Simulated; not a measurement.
# Ge2As: candidate structures, part 3 of 4

2 trial structures of Ge2As are relaxed, then compared.

DFT PBE, scalar-relativistic, plane waves, PAW. The steps go on from the part before.

### 4 Candidate B: anti-CaC2 type (I4/mmm, No. 139)

The structure is tetragonal, space group I4/mmm (No. 139). The conventional cell has a = 4.166 Å, b = 4.166 Å, c = 6.832 Å, α = 90.00°, β = 90.00°, γ = 90.00°. Around Ge (site symmetry 4mm) lie 1 Ge at 1.27 Å. As (site symmetry 4/mmm) is surrounded by 10 Ge at 2.78 to 3.01 Å.

```cif
data_structure
_symmetry_space_group_name_H-M 'P 1'
_symmetry_Int_Tables_number 1
_cell_length_a 4.5106
_cell_length_b 4.5106
_cell_length_c 4.5106
_cell_angle_alpha 124.999
_cell_angle_beta 124.999
_cell_angle_gamma 81.541
_cell_volume 59.28
loop_
_atom_site_label
_atom_site_type_symbol
_atom_site_fract_x
_atom_site_fract_y
_atom_site_fract_z
_atom_site_occupancy
Ge1 Ge 0.59300 0.59300 0.00000 1
Ge2 Ge 0.40700 0.40700 0.00000 1
As1 As 0.00000 0.00000 0.00000 1
```

### 5 A first look at the start (candidate B)

input.yaml

```yaml
crystal:
  lattice:
    - [-2.0828104074, 2.0828104074, 3.4160232389]
    - [2.0828104074, -2.0828104074, 3.4160232389]
    - [2.0828104074, 2.0828104074, -3.4160232389]
  atoms:
    - { symbol: Ge, position: [0.593, 0.593, 0.0] }
    - { symbol: Ge, position: [0.407, 0.407, 0.0] }
    - { symbol: As, position: [0.0, 0.0, 0.0] }
basis:
  ecutwfc: 420
kpoints:
  mp_grid: { grid: [6, 6, 6] }
hamiltonian:
  xc: pbe
scf:
  occupations: { method: gaussian, width: 0.1 }
  lower_state_search: "off"
output:
  forces: true
  stress: true
  eigenvalues: true
```

Started as:

```sh
$ dft run input.yaml --threads 1 --pin off --max-ram 2560MiB --backend cpu --events-out ev --progress --plain --runs-dir out
```

Standard output, shortened:

```text
[...]
SCF converged after 8 iterations
Free energy (F): -13410.253887 eV
[...]
E sigma→0 (E₀):  -13410.247888 eV
Entropy (-TS):   -0.011998 eV (-3.999 meV/atom)
Fermi energy:    10.955467 eV
[...]
--- Forces (eV/Å), atoms counted from 1 ---
  atom   1  Ge    -0.00000000     0.00000000   128.08404064
  atom   2  Ge     0.00000000    -0.00000000  -128.08404064
  atom   3  As     0.00000000     0.00000000    -0.00000000
[...]
--- Stress (GPa, compression-positive) ---
        7.013368       0.000000       0.000000
        0.000000       7.013368       0.000000
        0.000000       0.000000     441.382892
  P = ⅓ Tr σ = 151.8032 GPa (1518.032 kbar)
--- Band table (eV; the first three rows and the last of 30) ---
[... band rows left out ...]
[...]
```

Wall time 3.5 s (1 thread of Intel Xeon Platinum 8488C (Sapphire Rapids), shared host); peak memory 0.4 GiB.

The probe gives pressure 151.8 GPa, largest force 128.08 eV/Å, gap on this mesh none (metal). Stress or forces are large, so a loose relaxation on a coarse mesh comes first.

### 6 Coarse relaxation (candidate B)

Edit input.yaml of step 5 so:

```diff
@@ -22 +22,6 @@
   eigenvalues: true
+relax:
+  adjacent_minimum: "off"
+  f_tol: 0.04
+  max_steps: 70
+  cell: { stress_tol: 0.4 }
```

Started as:

```sh
$ dft run input.yaml --threads 1 --pin off --max-ram 2560MiB --backend cpu --events-out ev --progress --plain --runs-dir out
```

Standard output:

```text
Warning: RAYON_NUM_THREADS=1 ignored (pool sized by the plan → 1); use --threads N
[... 9 set-up lines as earlier in the session ...]
Crystal: 3 atoms, lattice volume = 59.276 Å³
Basis set: ecut = 420 eV, 1175 PW (Γ), exchange–correlation on 64×64×64 points (8 copies of the dense FFT grid, shifted against one another)
Bands: 26, of which v1, the nominal top of the filled ones, is band 22 counted from 1 (21 counted from 0)
Symmetry: 16 space group operations
Space group: I4/mmm (ITA 139), of the structure as read, at distance tolerance 3.9e-5 Å
k-points: 30 of 216
[... 8 set-up lines as earlier in the session ...]
SCF iter   1: F=—  HF=-13410.322668 eV  |F-HF|=—  |Δ(HF+E_count)|=         —  Δρ=2.77e-2  dr2=2.07e-1  ethr=1.77e-3  ⟨swp⟩=6.1  Hψ=3613  notcnv=0
preconditioner: auto → LDOS  [metal: Δε(μ)=0.024 eV  Ē_g=9.261 eV  σ=0.100 eV  W_gap=0.13  n_scr=14 (ndim 8)  ℏωp=17.4 eV  f_vac=0.013  D(μ)=2.57/eV (n_scr^D=14)  β→1.0]
SCF iter   2: F=—  HF=-13410.392937 eV  |F-HF|=—  |Δ(HF+E_count)|=   7.03e-2  Δρ=1.60e-2  dr2=1.09e-1  ethr=4.81e-4  ⟨swp⟩=2.4  Hψ=1649  notcnv=0  defer=16
SCF iter   3: F=—  HF=-13410.254691 eV  |F-HF|=—  |Δ(HF+E_count)|=   1.38e-1  Δρ=3.73e-3  dr2=6.39e-3  ethr=2.53e-4  ⟨swp⟩=2.0  Hψ=1379  notcnv=0  defer=16
SCF iter   4: F=—  HF=-13410.254018 eV  |F-HF|=—  |Δ(HF+E_count)|=   6.73e-4  Δρ=8.16e-4  dr2=7.93e-4  ethr=1.49e-5  ⟨swp⟩=2.0  Hψ=1256  notcnv=0  defer=16
SCF iter   5: F=—  HF=-13410.253906 eV  |F-HF|=—  |Δ(HF+E_count)|=   1.12e-4  Δρ=2.66e-4  dr2=4.95e-5  ethr=1.84e-6  ⟨swp⟩=2.8  Hψ=1323  notcnv=0  defer=16
SCF iter   6: F=—  HF=-13410.253889 eV  |F-HF|=—  |Δ(HF+E_count)|=   1.71e-5  Δρ=6.65e-5  dr2=4.07e-6  ethr=1.15e-7  ⟨swp⟩=2.0  Hψ=1415  notcnv=0  defer=16
SCF iter   7: F=—  HF=-13410.253887 eV  |F-HF|=—  |Δ(HF+E_count)|=   1.72e-6  Δρ=2.85e-5  dr2=4.64e-7  ethr=9.47e-9  ⟨swp⟩=2.0  Hψ=1407  notcnv=0  defer=16
SCF iter   8: F=-13410.253887 eV  HF=-13410.253887 eV  |F-HF|=6.72e-8  |Δ(HF+E_count)|=   1.18e-7  Δρ=8.53e-6  dr2=4.73e-8  ethr=2.33e-10  ⟨swp⟩=7.7  Hψ=3564  notcnv=0
SCF 1 converged in 8 iterations: F = -13410.253887 eV  dr2 = 4.73e-8
relax step   1: F+E_penalty+E_count = -13410.25388729 eV  Δ(F+E_penalty+E_count) = +0.000e0 eV  max|allowed force component| = 1.281e2 eV/Å  Δτ_max = 0.0000 Å  P = +151.803 GPa  Ω = 59.276 Å³  (8 SCF iters, dr2 threshold 1.00e-7 eV, accepted)
Crystal: 3 atoms, lattice volume = 60.368 Å³
[... 2 set-up lines as earlier in the session ...]
iter 1 solved again at ethr=7.33e-4 eV; its pass at ethr=3.10e-3 eV (dr2=3.15e-1 eV) is discarded
SCF iter   1: F=—  HF=-13437.918066 eV  |F-HF|=—  |Δ(HF+E_count)|=         —  Δρ=2.81e-2  dr2=3.15e-1  ethr=7.33e-4  ⟨swp⟩=1.0  Hψ=4234  notcnv=0
preconditioner: auto → Kerker (q_TF=auto, 2.578 Å⁻¹)  [metal: Δε(μ)=0.010 eV  Ē_g=8.714 eV  σ=0.100 eV  W_gap=0.06  n_scr=14 (ndim 8)  ℏωp=17.2 eV  f_vac=0.006  D(μ)=1.10/eV (n_scr^D=10)]
SCF iter   2: F=—  HF=-13437.941577 eV  |F-HF|=—  |Δ(HF+E_count)|=   2.35e-2  Δρ=1.92e-2  dr2=1.49e-1  ethr=7.32e-4  ⟨swp⟩=2.0  Hψ=1410  notcnv=0
SCF iter   3: F=—  HF=-13437.970834 eV  |F-HF|=—  |Δ(HF+E_count)|=   2.93e-2  Δρ=5.40e-3  dr2=2.84e-2  ethr=3.47e-4  ⟨swp⟩=2.0  Hψ=1425  notcnv=0  defer=1
SCF iter   4: F=—  HF=-13437.963566 eV  |F-HF|=—  |Δ(HF+E_count)|=   7.27e-3  Δρ=1.84e-3  dr2=3.26e-3  ethr=6.61e-5  ⟨swp⟩=2.0  Hψ=1334  notcnv=0  defer=1
SCF iter   5: F=—  HF=-13437.963462 eV  |F-HF|=—  |Δ(HF+E_count)|=   1.04e-4  Δρ=5.73e-4  dr2=2.94e-4  ethr=7.58e-6  ⟨swp⟩=2.0  Hψ=1273  notcnv=0  defer=1
SCF iter   6: F=—  HF=-13437.963461 eV  |F-HF|=—  |Δ(HF+E_count)|=   9.00e-7  Δρ=2.46e-4  dr2=6.74e-5  ethr=6.83e-7  ⟨swp⟩=2.0  Hψ=1423  notcnv=0  defer=1
SCF iter   7: F=—  HF=-13437.963428 eV  |F-HF|=—  |Δ(HF+E_count)|=   3.29e-5  Δρ=1.11e-4  dr2=6.61e-6  ethr=1.57e-7  ⟨swp⟩=2.0  Hψ=1417  notcnv=0  defer=1
SCF iter   8: F=—  HF=-13437.963434 eV  |F-HF|=—  |Δ(HF+E_count)|=   5.51e-6  Δρ=2.49e-5  dr2=3.96e-7  ethr=1.54e-8  ⟨swp⟩=2.0  Hψ=950  notcnv=0  defer=1
SCF iter   9: F=-13437.963434 eV  HF=-13437.963434 eV  |F-HF|=1.68e-8  |Δ(HF+E_count)|=   4.64e-7  Δρ=5.79e-6  dr2=1.44e-8  ethr=6.98e-10  ⟨swp⟩=5.6  Hψ=2953  notcnv=0
SCF 2 converged in 9 iterations: F = -13437.963434 eV  dr2 = 1.44e-8
relax step   2: F+E_penalty+E_count = -13437.96343399 eV  Δ(F+E_penalty+E_count) = -2.771e1 eV  max|allowed force component| = 2.785e1 eV/Å  Δτ_max = 0.1931 Å  P = +45.751 GPa  Ω = 60.368 Å³  energy of the carried Pulay correction = -7.073e-3 eV  (9 SCF iters, dr2 threshold 3.00e-7 eV, accepted)
Crystal: 3 atoms, lattice volume = 63.313 Å³
Basis set: ecut = 420 eV, 1217 PW (Γ), exchange–correlation on 64×64×64 points (8 copies of the dense FFT grid, shifted against one another)
iter 1 solved again at ethr=1.42e-4 eV; its pass at ethr=3.10e-3 eV (dr2=6.11e-2 eV) is discarded
SCF iter   1: F=—  HF=-13441.133985 eV  |F-HF|=—  |Δ(HF+E_count)|=         —  Δρ=8.62e-3  dr2=6.26e-2  ethr=1.42e-4  ⟨swp⟩=1.2  Hψ=3989  notcnv=0
preconditioner: auto → Kerker (q_TF=auto, 2.558 Å⁻¹)  [metal: Δε(μ)=0.040 eV  Ē_g=20.189 eV  σ=0.100 eV  W_gap=0.22  n_scr=14 (ndim 8)  ℏωp=26.8 eV  f_vac=0.000  D(μ)=0.80/eV (n_scr^D=0)]
SCF iter   2: F=—  HF=-13441.124765 eV  |F-HF|=—  |Δ(HF+E_count)|=   9.22e-3  Δρ=5.12e-3  dr2=2.20e-2  ethr=1.42e-4  ⟨swp⟩=1.1  Hψ=787  notcnv=0
SCF iter   3: F=—  HF=-13441.119513 eV  |F-HF|=—  |Δ(HF+E_count)|=   5.25e-3  Δρ=1.21e-3  dr2=1.13e-3  ethr=5.11e-5  ⟨swp⟩=2.0  Hψ=1308  notcnv=0
SCF iter   4: F=—  HF=-13441.118742 eV  |F-HF|=—  |Δ(HF+E_count)|=   7.70e-4  Δρ=5.76e-4  dr2=3.08e-4  ethr=2.62e-6  ⟨swp⟩=2.0  Hψ=1430  notcnv=0
SCF iter   5: F=—  HF=-13441.118748 eV  |F-HF|=—  |Δ(HF+E_count)|=   5.20e-6  Δρ=1.92e-4  dr2=3.40e-5  ethr=7.16e-7  ⟨swp⟩=2.1  Hψ=1001  notcnv=0
SCF iter   6: F=—  HF=-13441.118752 eV  |F-HF|=—  |Δ(HF+E_count)|=   4.26e-6  Δρ=7.76e-5  dr2=5.30e-6  ethr=7.92e-8  ⟨swp⟩=2.0  Hψ=1370  notcnv=0
SCF iter   7: F=—  HF=-13441.118751 eV  |F-HF|=—  |Δ(HF+E_count)|=   1.28e-6  Δρ=3.25e-5  dr2=6.15e-7  ethr=1.23e-8  ⟨swp⟩=2.0  Hψ=1425  notcnv=0
SCF iter   8: F=-13441.118751 eV  HF=-13441.118751 eV  |F-HF|=5.56e-8  |Δ(HF+E_count)|=   5.20e-7  Δρ=8.56e-6  dr2=4.36e-8  ethr=6.98e-10  ⟨swp⟩=5.1  Hψ=3368  notcnv=0
SCF 3 converged in 8 iterations: F = -13441.118751 eV  dr2 = 4.36e-8
relax step   3: F+E_penalty+E_count = -13441.11875117 eV  Δ(F+E_penalty+E_count) = -3.155e0 eV  max|allowed force component| = 1.581e1 eV/Å  Δτ_max = 0.0309 Å  P = +24.898 GPa  Ω = 63.313 Å³  energy of the carried Pulay correction = -2.554e-2 eV  (8 SCF iters, dr2 threshold 3.00e-7 eV, accepted)
[... from here on, the SCF cycles and remarks between the steps are left out ...]
relax step   4: F+E_penalty+E_count = -13443.33869587 eV  Δ(F+E_penalty+E_count) = -2.220e0 eV  max|allowed force component| = 6.906e0 eV/Å  Δτ_max = 0.0577 Å  P = +9.462 GPa  Ω = 65.568 Å³  energy of the carried Pulay correction = -3.909e-2 eV  (8 SCF iters, dr2 threshold 3.00e-7 eV, accepted)
relax step   5: F+E_penalty+E_count = -13444.45003008 eV  Δ(F+E_penalty+E_count) = -1.111e0 eV  max|allowed force component| = 3.072e0 eV/Å  Δτ_max = 0.0514 Å  P = +3.924 GPa  Ω = 63.295 Å³  energy of the carried Pulay correction = -2.542e-2 eV  (6 SCF iters, dr2 threshold 3.00e-7 eV, accepted)
relax step   6: F+E_penalty+E_count = -13444.87106385 eV  Δ(F+E_penalty+E_count) = -4.210e-1 eV  max|allowed force component| = 1.207e0 eV/Å  Δτ_max = 0.0490 Å  P = +3.275 GPa  Ω = 59.455 Å³  energy of the carried Pulay correction = -1.167e-3 eV  (7 SCF iters, dr2 threshold 3.00e-7 eV, accepted)
relax step   7: F+E_penalty+E_count = -13444.93652550 eV  Δ(F+E_penalty+E_count) = -6.546e-2 eV  max|allowed force component| = 8.011e-1 eV/Å  Δτ_max = 0.0221 Å  P = +1.923 GPa  Ω = 59.367 Å³  energy of the carried Pulay correction = -5.950e-4 eV  (6 SCF iters, dr2 threshold 3.00e-7 eV, accepted)
relax step   8: F+E_penalty+E_count = -13444.99887500 eV  Δ(F+E_penalty+E_count) = -6.235e-2 eV  max|allowed force component| = 2.784e-1 eV/Å  Δτ_max = 0.0519 Å  P = +1.250 GPa  Ω = 59.070 Å³  energy of the carried Pulay correction = +1.352e-3 eV  (6 SCF iters, dr2 threshold 3.00e-7 eV, accepted)
relax step   9: F+E_penalty+E_count = -13444.99045386 eV  Δ(F+E_penalty+E_count) = +8.421e-3 eV  max|allowed force component| = 1.011e-1 eV/Å  Δτ_max = 0.0529 Å  P = +1.050 GPa  Ω = 60.841 Å³  energy of the carried Pulay correction = -1.010e-2 eV  (6 SCF iters, dr2 threshold 3.00e-7 eV, accepted)
relax step  10: F+E_penalty+E_count = -13445.00721850 eV  Δ(F+E_penalty+E_count) = -1.676e-2 eV  max|allowed force component| = 7.200e-2 eV/Å  Δτ_max = 0.0210 Å  P = -0.562 GPa  Ω = 61.201 Å³  energy of the carried Pulay correction = -1.239e-2 eV  (6 SCF iters, dr2 threshold 3.00e-7 eV, accepted)
relax step  11: F+E_penalty+E_count = -13445.01449969 eV  Δ(F+E_penalty+E_count) = -7.281e-3 eV  max|allowed force component| = 1.969e-2 eV/Å  Δτ_max = 0.0103 Å  P = -0.059 GPa  Ω = 60.416 Å³  energy of the carried Pulay correction = -7.386e-3 eV  (6 SCF iters, dr2 threshold 3.00e-7 eV, accepted)
relax step  12: F+E_penalty+E_count = -13445.01476250 eV  Δ(F+E_penalty+E_count) = -2.628e-4 eV  max|allowed force component| = 1.608e-3 eV/Å  Δτ_max = 0.0019 Å  P = +0.099 GPa  Ω = 60.406 Å³  energy of the carried Pulay correction = -7.321e-3 eV  (4 SCF iters, dr2 threshold 3.00e-7 eV, accepted)
relax step  13: F+E_penalty+E_count = -13445.04704890 eV  Δ(F+E_penalty+E_count) = -3.229e-2 eV  max|allowed force component| = 5.238e-4 eV/Å  Δτ_max = 0.0000 Å  P = -0.040 GPa  Ω = 60.406 Å³  stress off target by 1.58e0 GPa  SCF on the basis re-selected at this cell (its energy is not comparable with the rows above)  (7 SCF iters)
relax step  14: F+E_penalty+E_count = -13445.05140815 eV  Δ(F+E_penalty+E_count) = -4.359e-3 eV  max|allowed force component| = 4.227e-3 eV/Å  Δτ_max = 0.0032 Å  P = +0.104 GPa  Ω = 59.962 Å³  energy of the carried Pulay correction = +7.773e-5 eV  (5 SCF iters, dr2 threshold 3.00e-7 eV, accepted)
iter 1 solved again at ethr=2.49e-8 eV; its pass at ethr=3.10e-3 eV (dr2=1.07e-5 eV) is discarded
SCF iter   1: F=—  HF=-13445.051189 eV  |F-HF|=—  |Δ(HF+E_count)|=         —  Δρ=2.06e-4  dr2=5.76e-7  ethr=2.49e-8  ⟨swp⟩=3.0  Hψ=4768  notcnv=0
preconditioner: auto → Kerker (q_TF=auto, 2.581 Å⁻¹)  [metal: Δε(μ)=0.041 eV  Ē_g=20.026 eV  σ=0.100 eV  W_gap=0.23  n_scr=14 (ndim 8)  ℏωp=27.5 eV  f_vac=0.000  D(μ)=1.60/eV (n_scr^D=10)]
SCF iter   2: F=—  HF=-13445.051291 eV  |F-HF|=—  |Δ(HF+E_count)|=   1.02e-4  Δρ=1.05e-4  dr2=1.72e-7  ethr=1.34e-9  ⟨swp⟩=1.0  Hψ=780  notcnv=0
SCF iter   3: F=—  HF=-13445.051326 eV  |F-HF|=—  |Δ(HF+E_count)|=   3.52e-5  Δρ=7.22e-6  dr2=6.26e-9  ethr=4.00e-10  ⟨swp⟩=1.0  Hψ=780  notcnv=0
SCF iter   4: F=—  HF=-13445.051326 eV  |F-HF|=—  |Δ(HF+E_count)|=   1.26e-7  Δρ=2.69e-6  dr2=2.74e-9  ethr=4.47e-12  ⟨swp⟩=4.1  Hψ=2821  notcnv=0
SCF iter   5: F=-13445.051326 eV  HF=-13445.051326 eV  |F-HF|=9.09e-11  |Δ(HF+E_count)|=   1.33e-8  Δρ=4.23e-7  dr2=1.01e-10  ethr=4.47e-12  ⟨swp⟩=4.0  Hψ=2389  notcnv=0
SCF 15 converged in 5 iterations: F = -13445.051326 eV  dr2 = 1.01e-10
relax step  15: F+E_penalty+E_count = -13445.05132590 eV  Δ(F+E_penalty+E_count) = +8.225e-5 eV  max|allowed force component| = 4.234e-3 eV/Å  Δτ_max = 0.0000 Å  P = +0.104 GPa  Ω = 59.962 Å³  stress off target by 2.52e-1 GPa  SCF on the basis re-selected at this cell (its energy is not comparable with the rows above)  (5 SCF iters)
basis re-selected at this cell: Δ(F+E_penalty+E_count) = +8.225e-5 eV, ΔP = +0.001 GPa vs the last step (what re-selecting the basis moved, of the pressure what is left beyond the Pulay correction that the steps carried, after the strain that the cell walked since its last selection, with what the two solves' SCF thresholds leave and, on support functions, any second-order correction that the steps lacked; it is no measure of the basis error at this ecutwfc). This SCF's stress stands 2.52e-1 GPa from its target on what of the cell is left free (relax.cell.stress_tol is 4.00e-1 GPa) and its largest allowed force component is 4.23e-3 eV/Å (relax.f_tol is 4.00e-2 eV/Å): within both
SCF converged after 5 iterations
Free energy (F): -13445.051326 eV
Harris-Foulkes:  -13445.051326 eV  (|F-HF|=9.09e-11)
Internal energy: -13445.043310 eV  (E = F + TS)
E sigma→0 (E₀):  -13445.047318 eV
Entropy (-TS):   -0.008016 eV (-2.672 meV/atom)
Fermi energy:    10.700000 eV
--- Per-component energies (eV) ---
  E_band       = -466.212995
  E_kinetic    = 321.373868
  E_local      = -5903.764027  (includes V_loc(G=0)·N_el)
  E_nonlocal   = 158.158959
  E_hartree    = 2771.159908
  E_xc         = -229.959528
  E_vxc        = -207.564072  (∫ρ·V_xc dr)
  E_paw        = -5865.532668  (= ΣΔE_a)
  E_vpaw       = -376.738225  (= ΣTr[D̂ρ^β])
  E_aug_tail   = 0.000561  (compensation charges beyond the density's cutoff)
  E_ewald      = -4696.480382
  E_smearing   = -0.008016  (= −TS)
  E_closure    = -0.000000  (closes the sum)
  Σ components = -13445.051326   (vs F -13445.051326, Δ=0.00e0)
--- Forces (eV/Å), atoms counted from 1 ---
  atom   1  Ge     0.00000000     0.00000000     0.00423360
  atom   2  Ge     0.00000000     0.00000000    -0.00423360
  atom   3  As     0.00000000    -0.00000000     0.00000000
  max |Σ_I F_I| component: 8.67e-18 eV/Å
--- Stress (GPa, compression-positive) ---
        0.030006       0.000000       0.000000
        0.000000       0.030006       0.000000
        0.000000      -0.000000       0.252330
  P = ⅓ Tr σ = 0.1041 GPa (1.041 kbar)
--- Band table (eV; the first three rows and the last of 30) ---
  k-point 0: bands = ["-25.1958", "-25.1781", "-25.1781", "-25.1429", "-25.1420", "-14.1176", "-14.0995", "-14.0868", "-14.0705", "-14.0705", "-14.0620", "-14.0620", "-14.0515", "-14.0435", "-14.0299", "-2.9047", "4.1361", "5.9949", "7.6806", "8.1869", "9.4478", "9.4478", "10.5206", "10.5206", "15.5815", "15.8499"]
  k-point 1: bands = ["-25.1955", "-25.1782", "-25.1782", "-25.1423", "-25.1420", "-14.1223", "-14.1043", "-14.0805", "-14.0722", "-14.0697", "-14.0643", "-14.0616", "-14.0515", "-14.0395", "-14.0242", "-2.3970", "3.5816", "5.4701", "7.0969", "7.5523", "8.4440", "9.3316", "11.6548", "12.6421", "13.0881", "16.5735"]
  k-point 2: bands = ["-25.1949", "-25.1785", "-25.1784", "-25.1430", "-25.1403", "-14.1269", "-14.1042", "-14.0726", "-14.0715", "-14.0702", "-14.0673", "-14.0584", "-14.0544", "-14.0377", "-14.0206", "-1.0182", "2.6467", "4.0791", "7.1560", "7.3830", "7.9127", "8.3970", "8.6667", "14.4949", "15.2698", "17.5695"]
  k-point 29: bands = ["-25.1958", "-25.1780", "-25.1780", "-25.1429", "-25.1420", "-14.1394", "-14.0966", "-14.0966", "-14.0954", "-14.0914", "-14.0471", "-14.0341", "-14.0341", "-14.0338", "-14.0202", "-1.3613", "-0.0016", "4.4575", "7.7608", "7.7608", "12.7616", "13.4529", "13.6130", "14.7755", "14.7755", "15.9597"]
--- Relaxed structure (13 steps of the walk, 13 accepted, 2 SCFs on fresh bases) ---
  F+E_penalty+E_count = -13445.05132590 eV   max|allowed force component| = 4.234e-3 eV/Å   (the final SCF, on the basis selected at the relaxed cell)
  cell:  # Å, volume = 59.9620 Å³
    - [-1.903472652003943, 1.903472652003943, 4.137354582972205]
    - [1.903472652003943, -1.903472652003943, 4.137354582972205]
    - [1.903472652003943, 1.903472652003943, -4.137354582972205]
  atoms:
    - { symbol: Ge, position: [0.6651941082282853, 0.6651941082282853, 6.898369378432128e-34] }
    - { symbol: Ge, position: [0.3348058917717146, 0.3348058917717146, 1.0256336405094828e-33] }
    - { symbol: As, position: [1.333026389453208e-18, 1.3330263894532073e-18, -7.015926416139073e-34] }
```

It took 43 s on 1 thread of Intel Xeon Platinum 8488C (Sapphire Rapids), shared host; peak memory 0.42 GiB.

The steps of the relaxation:

| step | energy from step 1 (eV/cell) | largest force component (eV/Å) | pressure (GPa) | volume (Å³) |
| --- | --- | --- | --- | --- |
| 1 | 0.0000 | 128.0840 | 151.80 | 59.28 |
| 2 | -27.7095 | 27.8490 | 45.75 | 60.37 |
| 3 | -30.8649 | 15.8060 | 24.90 | 63.31 |
| 4 | -33.0848 | 6.9063 | 9.46 | 65.57 |
| 5 | -34.1961 | 3.0718 | 3.92 | 63.29 |
| 6 | -34.6172 | 1.2073 | 3.27 | 59.45 |
| 7 | -34.6826 | 0.8011 | 1.92 | 59.37 |
| 8 | -34.7450 | 0.2784 | 1.25 | 59.07 |
| 9 | -34.7366 | 0.1011 | 1.05 | 60.84 |
| 10 | -34.7533 | 0.0720 | -0.56 | 61.20 |
| 11 | -34.7606 | 0.0197 | -0.06 | 60.42 |
| 12 | -34.7609 | 0.0016 | 0.10 | 60.41 |
| 13 | -34.7932 | 0.0005 | -0.04 | 60.41 |
| 14 | -34.7975 | 0.0042 | 0.10 | 59.96 |
| 15 | -34.7974 | 0.0042 | 0.10 | 59.96 |

Step 1 is the start. Steps 13, 15 each repeat the geometry before them on a plane-wave basis chosen anew, so the energy can jump there without any move. The walk judges its steps with a correction for the finite basis (Pulay term) that this column leaves out, so accepted steps can climb here and lower ones be refused.

Lengths and angles in the start's conventional setting:

|  | before | after | change |
| --- | --- | --- | --- |
| a (Å) | 4.166 | 3.807 | -8.6 % |
| b (Å) | 4.166 | 3.807 | -8.6 % |
| c (Å) | 6.832 | 8.275 | +21.1 % |
| volume (Å³/atom) | 19.76 | 19.99 | +1.2 % |
| shortest distance (Å) | 1.271 | 2.734 | +115.1 % |
| space group (0.01 Å) | I4/mmm | I4/mmm | same |

The run keeps the 16 symmetry operations of the start, so it could not have lowered the symmetry.

(Continued in part 4 of 4.)
